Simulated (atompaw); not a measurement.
# A PAW (atompaw) potential for copper, from input to tests

Do these settings give a usable potential? It is generated, then checked for scattering, ghosts and hardness.

Program: atompaw 4.2.0.5. Reference atom: PBE, scalar-relativistic, spherical and spin-unpolarised. All values are calculated.

### Step 1. Starting point

Typed settings, in words:

```json
{
 "element": "copper (Cu, Z = 29)",
 "type": "PAW",
 "frozen core": "[Ne]",
 "valence charge": "19",
 "reference configuration": "3s2 3p6 3d10 4s0.75 4p0.25",
 "partial waves": "3s (bound): rc 0.80 bohr; 4s (bound): rc 1.05 bohr; 3p (bound): rc 0.90 bohr; 4p (bound): rc 1.10 bohr; 3d (bound): rc 1.10 bohr; 3d channel at 0.05 Ry: rc 1.10 bohr",
 "local potential": "bessel scheme, radius 0.85 bohr",
 "core correction": "smooth core density matched at 0.65 bohr",
 "augmentation charge": "besselshape compensation charge, radius 0.95 bohr; PAW radius 1.10 bohr; waves and projectors: custom rrkj gramschmidtortho"
}
```

The nodes and maxima of the atom's own shells, from an earlier all-electron run, set the scale for the radii.

All-electron outer shells of the reference configuration (PBE, scalar-relativistic, ld1.x):

| shell | level (eV) | outermost node (bohr) | outermost maximum (bohr) |
| --- | --- | --- | --- |
| 2s | -1063.03 | 0.07 | 0.20 |
| 2p | -917.54 | – | 0.16 |
| 3s | -115.30 | 0.29 | 0.61 |
| 3p | -72.75 | 0.26 | 0.62 |
| 3d | -5.64 | – | 0.60 |
| 4s | -5.04 | 0.89 | 2.24 |
| 4p | -1.02 | 0.97 | 3.56 |

### Step 2. Generation

File Cu.input:

```
Cu 29
GGA-PBE scalarrelativistic loggrid 1500 logderivrange -10 5 376
4 4 3 0 0 0
4 0 0.75
4 1 0.25
0 0 0
c
c
v
v
c
v
v
v
2
1.10 0.95 0.85 0.65
n
n
y
0.05
n
custom rrkj gramschmidtortho besselshape
bessel
0.80
1.05
0.90
1.10
1.10
1.10
PWSCFOUT
UPFDX 0.0125d0 UPFXMIN -7.d0 UPFZMESH 29.d0
END
```

Run with:

```
$ atompaw < Cu.input > Cu.log
```

Output in the file Cu (summary file):

```text
 Completed calculations for Cu (AE)

 Exchange-correlation type: GGA, Perdew-Burke-Ernzerhof

 Radial integration grid is logarithmic 
 r0 =   2.8831811E-04 h =   8.3612251E-03   n =      1500 rmax =   8.0000000E+01

 Scalar relativistic calculation

 AEatom converged in  38 iterations
   nz     =  29.00
   delta  =       3.433426549182E-16

 All Electron Orbital energies:         
  n  l      occupancy      energy
  1  0      2.0000000E+00 -6.5059312E+02
  2  0      2.0000000E+00 -7.8131649E+01
  3  0      2.0000000E+00 -8.4747140E+00
  4  0      7.5000000E-01 -3.7044557E-01
  2  1      6.0000000E+00 -6.7437988E+01
  3  1      6.0000000E+00 -5.3469560E+00
  4  1      2.5000000E-01 -7.5120973E-02
  3  2      1.0000000E+01 -4.1442292E-01

 Total energy
   Total                    :    -3309.62569630997086

 ---
 Completed calculations for Cu (SC)

 Exchange-correlation type: GGA, Perdew-Burke-Ernzerhof

 Radial integration grid is logarithmic 
 r0 =   2.8831811E-04 h =   8.3612251E-03   n =      1500 rmax =   8.0000000E+01

 Scalar relativistic calculation

 SCatom converged in   3 iterations
   nz     =  29.00
   delta  =       9.388968546954E-17

 Valence Electron Orbital energies:         
  n  l      occupancy      energy
   3  0      2.0000000E+00 -8.4747140E+00
   4  0      7.5000000E-01 -3.7044557E-01
   3  1      6.0000000E+00 -5.3469560E+00
   4  1      2.5000000E-01 -7.5120973E-02
   3  2      1.0000000E+01 -4.1442292E-01

 Total energy
   Total                    :    -3309.62569630412418
   Valence                  :     -486.53890214506765

 PAW parameters: 
       lmax =            2
         rc =    1.1060801473847910     
        irc =          988
   rc_shape =   0.95149388145802449     
    rc_vloc =   0.85346329527474707     
    rc_core =   0.65304085651930799     
   Vloc: truncated form - Vps(r)=A.sin(qr)/r for r<rc
   Projector type: RRKJ pseudization + Gram-Schmidt ortho.
   Bessel compensation charge shape zeroed at   9.5149E-01

 Number of basis functions     6
 No.   n  nodes  l      Energy         Cp coeff         Occ
  1    3    2    0   -0.8474714E+01  0.1000000E+01  0.2000000E+01
  2    4    3    0   -0.3704456E+00 -0.5813214E-01  0.7500000E+00
  3    3    1    1   -0.5346956E+01  0.1000000E+01  0.6000000E+01
  4    4    2    1   -0.7512097E-01  0.2083917E+00  0.2500000E+00
  5    3    0    2   -0.4144229E+00  0.1000000E+01  0.1000000E+02
  6  999    1    2    0.5000000E-01 -0.1005844E-03  0.0000000E+00

 Eigenvalues of overlap operator (in the basis of projectors):
    1        1.63858394E-01
    2        7.33175183E-01
    3        1.26807983E+00
    4        5.76939173E+00
    5        1.33110205E+01
    6        9.68984096E+01

 Orbital leakage outside PAW augmentation regions
   orb  is_core?  %out_of_sphere
   1 0    T           0.00
   2 0    T           0.00
   3 0    F           8.37
   4 0    F          97.40
   2 1    T           0.00
   3 1    F          12.40
   4 1    F          99.29
   3 2    F          34.08

 Summary of PAW energies
   Total valence energy     :   -486.50926319787084
   Smooth energy            :    325.02070227756917
   One center               :   -811.52996547544001
   Smooth kinetic           :    155.05414281169141
   Vloc energy              :     55.27352377502948
   Smooth exch-corr         :    -33.34773331309110
   One-center xc            :   -101.68812321102338
```

Wall time 5.8 s (1 thread of Intel Xeon 6975P-C, shared host).

All-electron and pseudo partial waves u(r) = r·R(r), from the program's wave files:

| r (bohr) | 4s AE | 4s PS | 4p AE | 4p PS |
| --- | --- | --- | --- | --- |
| 0.042 | 0.0698 | 0.0675 | -0.0316 | 0.0029 |
| 0.085 | -0.0514 | 0.1342 | -0.0675 | 0.0118 |
| 0.127 | -0.1364 | 0.1951 | -0.0773 | 0.0255 |
| 0.169 | -0.1532 | 0.2497 | -0.0638 | 0.0432 |
| 0.212 | -0.1152 | 0.2976 | -0.0350 | 0.0641 |
| 0.254 | -0.0484 | 0.3353 | -0.0004 | 0.0858 |
| 0.296 | 0.0280 | 0.3631 | 0.0344 | 0.1072 |
| 0.338 | 0.1008 | 0.3807 | 0.0656 | 0.1269 |
| 0.381 | 0.1635 | 0.3881 | 0.0919 | 0.1439 |
| 0.423 | 0.2096 | 0.3856 | 0.1112 | 0.1564 |
| 0.465 | 0.2397 | 0.3739 | 0.1241 | 0.1642 |
| 0.508 | 0.2546 | 0.3537 | 0.1311 | 0.1671 |
| 0.550 | 0.2554 | 0.3270 | 0.1325 | 0.1648 |
| 0.592 | 0.2446 | 0.2947 | 0.1295 | 0.1579 |
| 0.635 | 0.2238 | 0.2571 | 0.1224 | 0.1466 |
| 0.677 | 0.1959 | 0.2171 | 0.1125 | 0.1323 |
| 0.719 | 0.1625 | 0.1751 | 0.1001 | 0.1156 |
| 0.762 | 0.1241 | 0.1308 | 0.0856 | 0.0968 |
| 0.804 | 0.0839 | 0.0870 | 0.0700 | 0.0775 |
| 0.846 | 0.0421 | 0.0432 | 0.0534 | 0.0580 |
| 0.888 | -0.0004 | -0.0002 | 0.0362 | 0.0387 |
| 0.931 | -0.0439 | -0.0440 | 0.0182 | 0.0193 |
| 0.973 | -0.0859 | -0.0859 | 0.0004 | 0.0008 |
| 1.015 | -0.1268 | -0.1269 | -0.0173 | -0.0173 |
| 1.058 | -0.1674 | -0.1674 | -0.0354 | -0.0354 |
| 1.100 | -0.2055 | -0.2055 | -0.0528 | -0.0528 |

### Step 3. Scattering by logarithmic derivatives

Taken from the files of the generation run. The phase is arctan(r·u′/u) with u = r·R, unwrapped, with energies in Ry. A pole is an energy at which the radial function vanishes at the test radius. The pseudo phase is shifted by a multiple of π to meet the all-electron one at the reference energy. Levels narrower than the energy grid can be missing from the poles. The last column is the largest difference on the grid between −1 and +1 Ry.

```tsv
channel	radius (bohr)	reference (Ry)	poles AE	poles PS	window around the reference with phases within 0.05 rad (Ry)	largest difference near zero (rad)
s	1.11	-0.37	-6.00	-6.00	the whole range	0.000
p	1.11	-0.08	-2.54	-2.54	the whole range	0.000
d	1.11	-0.41	2.69	2.70	the whole range	0.000
```

Phases (rad) along the scan:

| E (Ry) | s AE | s PS | p AE | p PS |
| --- | --- | --- | --- | --- |
| -10.00 | -0.014 | -0.017 | 1.089 | 1.090 |
| -9.52 | -0.522 | -0.523 | 1.043 | 1.043 |
| -9.04 | -0.913 | -0.913 | 0.981 | 0.982 |
| -8.56 | -1.154 | -1.154 | 0.896 | 0.896 |
| -8.08 | -1.302 | -1.302 | 0.772 | 0.772 |
| -7.60 | -1.400 | -1.400 | 0.581 | 0.581 |
| -7.12 | -1.468 | -1.469 | 0.279 | 0.279 |
| -6.64 | -1.519 | -1.520 | -0.154 | -0.153 |
| -6.16 | -1.559 | -1.560 | -0.608 | -0.608 |
| -5.68 | -1.591 | -1.592 | -0.944 | -0.944 |
| -5.20 | -1.618 | -1.619 | -1.159 | -1.159 |
| -4.72 | -1.641 | -1.642 | -1.297 | -1.297 |
| -4.24 | -1.662 | -1.662 | -1.391 | -1.391 |
| -3.76 | -1.680 | -1.680 | -1.460 | -1.460 |
| -3.28 | -1.697 | -1.697 | -1.511 | -1.511 |
| -2.80 | -1.712 | -1.712 | -1.552 | -1.552 |
| -2.32 | -1.727 | -1.727 | -1.585 | -1.585 |
| -1.84 | -1.741 | -1.742 | -1.614 | -1.614 |
| -1.36 | -1.755 | -1.755 | -1.638 | -1.638 |
| -0.88 | -1.769 | -1.769 | -1.660 | -1.660 |
| -0.40 | -1.783 | -1.783 | -1.680 | -1.680 |
| 0.08 | -1.797 | -1.797 | -1.698 | -1.698 |
| 0.56 | -1.811 | -1.811 | -1.715 | -1.715 |
| 1.04 | -1.826 | -1.826 | -1.732 | -1.732 |
| 1.52 | -1.841 | -1.842 | -1.748 | -1.748 |
| 2.00 | -1.858 | -1.858 | -1.764 | -1.764 |
| 2.48 | -1.875 | -1.876 | -1.779 | -1.779 |
| 2.96 | -1.893 | -1.895 | -1.796 | -1.795 |
| 3.44 | -1.913 | -1.916 | -1.812 | -1.812 |
| 3.92 | -1.935 | -1.939 | -1.829 | -1.829 |
| 4.40 | -1.959 | -1.965 | -1.847 | -1.847 |
| 4.88 | -1.985 | -1.994 | -1.866 | -1.865 |

### Step 4. Plane-wave convergence, by spherical Bessel functions

This step uses the generator's waves and projectors in a separate script. Basis: spherical Bessel functions vanishing at 20 bohr, q² up to the cutoff; potential fixed at the reference.

All-electron valence levels (Ry): 3s -8.4747, 4s -0.3704, 3p -5.3470, 4p -0.0751, 3d -0.4144. The lowest levels of each channel (Ry) by cutoff; the last column sums, over occupied levels, occupation times the distance from the level at 400 Ry. A positive value at high cutoff is not a bound level.

| cutoff (Ry) | s #1 | s #2 | p #1 | p #2 | d #1 | f #1 | Σ f·Δε (mRy) |
| --- | --- | --- | --- | --- | --- | --- | --- |
| 8 | -6.6317 | -0.2334 | -1.6124 | -0.0230 | 0.0393 | 0.0900 | 30748.0 |
| 21 | -8.2145 | -0.3303 | -4.0667 | -0.0499 | 0.0390 | 0.0900 | 12774.1 |
| 45 | -8.4577 | -0.3637 | -5.1246 | -0.0665 | -0.1595 | 0.0900 | 3926.2 |
| 90 | -8.4737 | -0.3704 | -5.3429 | -0.0748 | -0.4131 | 0.0900 | 41.3 |
| 140 | -8.4743 | -0.3705 | -5.3464 | -0.0750 | -0.4143 | 0.0900 | 7.1 |
| 160 | -8.4743 | -0.3705 | -5.3468 | -0.0750 | -0.4144 | 0.0900 | 3.5 |
| 230 | -8.4745 | -0.3705 | -5.3471 | -0.0750 | -0.4145 | 0.0900 | 0.8 |
| 300 | -8.4745 | -0.3705 | -5.3472 | -0.0750 | -0.4145 | 0.0900 | 0.2 |
| 400 | -8.4745 | -0.3705 | -5.3472 | -0.0750 | -0.4145 | 0.0900 | 0.0 |

The sum stays within 10 mRy from 140 Ry and within 1 mRy from 230 Ry. The sum leaves out empty levels, which can need more. Ghost test: no level below the all-electron spectrum of its channel (s, p, d, f tested).

### Step 5. What came out

| quantity | value |
| --- | --- |
| cutoffs for 10 and 1 mRy, occupied levels | 140 Ry and 230 Ry |
| bound ghosts | none found |
| largest phase difference near zero energy, channels read | 0.000 rad |
| lowest eigenvalue of the overlap (Bessel basis) | 0.119 (s) |
| share of valence orbitals outside the PAW sphere | 3s 8 %, 4s 97 %, 3p 12 %, 4p 99 %, 3d 34 % |
| UPF file | written |

What this shows: It counts as very hard, with 140 Ry needed at the looser tolerance. No bound ghost shows below the valence levels. Near zero energy the phases of the channels with partial waves agree within 0.001 rad.
